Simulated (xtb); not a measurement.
# C2H7GeN (SMILES C=[C](N)[GeH3]): GFN1-xTB (accuracy 3)


Program for the calculation: xtb 6.7.1.

3 further runs of the same task are left out: 1 that didn't finish, 2 set aside as unsound or not needed.

### Step 1. The system as given

C2H7GeN: 11 atoms, total charge 0, spin state singlet. As SMILES, `C=[C](N)[GeH3]`.

Bond lengths: C1–C2 1.332 Å, C2–N3 1.250 Å, C2–Ge4 1.954 Å, C1–H5 1.076 Å, C1–H6 1.079 Å, N3–H7 1.012 Å, N3–H8 1.010 Å, Ge4–H9 1.492 Å, Ge4–H10 1.495 Å, Ge4–H11 1.502 Å. Some angles: C1–C2–N3 123.0°, C1–C2–Ge4 122.5°, N3–C2–Ge4 114.2°, C2–C1–H5 120.8°, C2–C1–H6 122.2°, C2–N3–H7 114.9°, C2–N3–H8 114.8°, C2–Ge4–H9 111.5°, C2–Ge4–H10 111.3°, C2–Ge4–H11 110.2°.

### Step 2. Energy and forces at GFN1-xTB (accuracy 3)

coord reads:

```
$coord
     -2.700911850609      1.140852227876     -0.193659133252  c
     -0.584985508865      0.086233872245      0.668906356334  c
     -0.303905755362     -0.584397804041      2.915960793865  n
      2.213698881705     -0.849275045751     -1.550690360607  ge
     -2.932082047434      1.541530858081     -2.172920481662  h
     -4.264641321475      1.603022546176      1.032092820226  h
     -1.579263019611      0.144261692354      4.139482870515  h
      1.486912103901     -0.471959099625      3.565780916340  h
      1.745160186366     -0.031496065319     -4.207153963038  h
      2.670861425775     -3.636432106961     -1.507793577578  h
      4.622438286460      0.353951372321     -0.653221629499  h
$end
```

On the command line:

```sh
$ xtb coord --gfn 1 --grad --acc 3 > xtb.out
```

Output:

```text
* xtb version 6.7.1
[...]
          :  # basis functions                  36          :
[...]
          :  # electrons                        24          :
[...]
          :  Hamiltonian                  GFN1-xTB          :
[...]
          :  net charge                          0          :
          :  unpaired electrons                  0          :
[...]
   *** convergence criteria satisfied after 11 iterations ***
[...]
         ::                     SUMMARY                     ::
         :::::::::::::::::::::::::::::::::::::::::::::::::::::
         :: total energy             -12.824722300575 Eh    ::
         :: gradient norm              0.203569236046 Eh/a0 ::
         :: HOMO-LUMO gap              4.336848396942 eV    ::
         ::.................................................::
         :: SCC energy               -13.019306415730 Eh    ::
         :: -> electrostatic           0.029456929833 Eh    ::
         :: repulsion energy           0.198070966301 Eh    ::
         :: dispersion energy         -0.003486851146 Eh    ::
         :: halogen bond corr.         0.000000000000 Eh    ::
         :: add. restraining           0.000000000000 Eh    ::
         :: total charge               0.000000000000 e     ::
         :::::::::::::::::::::::::::::::::::::::::::::::::::::
[...]
        12        2.0000           -0.3981337             -10.8338 (HOMO)
        13                         -0.2387575              -6.4969 (LUMO)
[...]
     #   Z sym  total        # sym  WBO       # sym  WBO       # sym  WBO
 ---------------------------------------------------------------------------
     1   6 c    3.969 --     2 c    1.673     6 h    0.970     5 h    0.956
                             4 ge   0.177     3 n    0.156
     2   6 c    3.932 --     1 c    1.673     3 n    1.209     4 ge   0.962
     3   7 n    3.276 --     2 c    1.209     8 h    0.929     7 h    0.929
                             1 c    0.156
     4  32 ge   4.010 --     2 c    0.962    11 h    0.920    10 h    0.920
                             9 h    0.920     1 c    0.177
     5   1 h    1.003 --     1 c    0.956
     6   1 h    0.998 --     1 c    0.970
     7   1 h    0.964 --     3 n    0.929
     8   1 h    0.967 --     3 n    0.929
     9   1 h    0.996 --     4 ge   0.920
    10   1 h    0.996 --     4 ge   0.920
[...]
          | TOTAL ENERGY              -12.824722300575 Eh   |
          | GRADIENT NORM               0.203569236046 Eh/α |
          | HOMO-LUMO GAP               4.336848396942 eV   |
           -------------------------------------------------
[...]
```

Standard error:

```text
normal termination of xtb
```

Wall time 0.035 s (1 thread of Intel Xeon 6975P-C (Granite Rapids), shared host).

### Step 3. Energy and gradient at GFN1-xTB (ddCOSMO dmso, accuracy 3)

coord is that of step 2.

On the command line:

```sh
$ xtb coord --cosmo dmso --gfn 1 --acc 3 --grad > run.log
```

Output:

```text
* xtb version 6.7.1
[...]
      * Solvation model:               COSMO
        Solvent                        dmso
[...]
        Solvent mass                       7.8130E+01 g/mol
[...]
          :  # basis functions                  36          :
[...]
          :  # electrons                        24          :
[...]
          :  Hamiltonian                  GFN1-xTB          :
[...]
          :  net charge                          0          :
          :  unpaired electrons                  0          :
[...]
   *** convergence criteria satisfied after 11 iterations ***
[...]
         ::                     SUMMARY                     ::
         :::::::::::::::::::::::::::::::::::::::::::::::::::::
         :: total energy             -12.843675749264 Eh    ::
         :: total w/o Gsasa/hb       -12.828108505597 Eh    ::
         :: gradient norm              0.195629906625 Eh/a0 ::
         :: HOMO-LUMO gap              4.248489366867 eV    ::
         ::.................................................::
         :: SCC energy               -13.038259864420 Eh    ::
         :: -> electrostatic           0.030711211918 Eh    ::
         :: -> Gsolv                  -0.019688015223 Eh    ::
         ::    -> Gelec               -0.004120771555 Eh    ::
         ::    -> Gsasa               -0.015567243668 Eh    ::
         ::    -> Ghb                  0.000000000000 Eh    ::
         ::    -> Gshift               0.000000000000 Eh    ::
         :: repulsion energy           0.198070966301 Eh    ::
         :: dispersion energy         -0.003486851146 Eh    ::
         :: halogen bond corr.         0.000000000000 Eh    ::
[...]
        12        2.0000           -0.3957668             -10.7694 (HOMO)
        13                         -0.2396377              -6.5209 (LUMO)
[...]
     #   Z sym  total        # sym  WBO       # sym  WBO       # sym  WBO
 ---------------------------------------------------------------------------
     1   6 c    3.964 --     2 c    1.658     6 h    0.970     5 h    0.957
                             4 ge   0.180     3 n    0.163
     2   6 c    3.938 --     1 c    1.658     3 n    1.227     4 ge   0.967
     3   7 n    3.292 --     2 c    1.227     7 h    0.918     8 h    0.917
                             1 c    0.163
     4  32 ge   4.037 --     2 c    0.967    11 h    0.922    10 h    0.921
                             9 h    0.921     1 c    0.180
     5   1 h    1.004 --     1 c    0.957
     6   1 h    0.998 --     1 c    0.970
     7   1 h    0.951 --     3 n    0.918
     8   1 h    0.954 --     3 n    0.917
     9   1 h    0.995 --     4 ge   0.921
    10   1 h    0.995 --     4 ge   0.921
[...]
          | TOTAL ENERGY              -12.843675749264 Eh   |
          | GRADIENT NORM               0.195629906625 Eh/α |
          | HOMO-LUMO GAP               4.248489366867 eV   |
           -------------------------------------------------
[...]
```

Standard error:

```text
normal termination of xtb
```

Run time: 0.11 s. Hardware: 1 thread of Intel Xeon 6975P-C (Granite Rapids), shared host.

### Step 4. Summary of results

Level: GFN1-xTB (accuracy 3).

| quantity | value |
| --- | --- |
| gas phase: total energy | -12.82472 Eh |
| gas phase: dipole moment | 3.13 D |
| gas phase: HOMO energy | -10.83 eV |
| gas phase: LUMO energy | -6.50 eV |
| gas phase: HOMO–LUMO gap | 4.34 eV |
| gas phase: dispersion energy | -9.15 kJ/mol |
| gas phase: largest force on an atom | 7.613 eV/Å |
| ddCOSMO, dmso: total energy | -12.84368 Eh |
| ddCOSMO, dmso: dipole moment | 3.51 D |
| ddCOSMO, dmso: HOMO energy | -10.77 eV |
| ddCOSMO, dmso: LUMO energy | -6.52 eV |
| ddCOSMO, dmso: HOMO–LUMO gap | 4.25 eV |
| ddCOSMO, dmso: dispersion energy | -9.15 kJ/mol |
| ddCOSMO, dmso: solvent term in the energy | -51.7 kJ/mol |
| ddCOSMO, dmso: largest force on an atom | 7.336 eV/Å |
| energy change from gas to solvent at fixed shape | -0.516 eV |

In words: The solvent model (ddCOSMO, dmso) lowers the energy by 0.52 eV (−11.9 kcal/mol) at the same shape. The accuracy setting (gas phase) is loose, so the last digits carry no meaning. The accuracy setting (ddCOSMO, dmso) is loose, so the last digits carry no meaning.
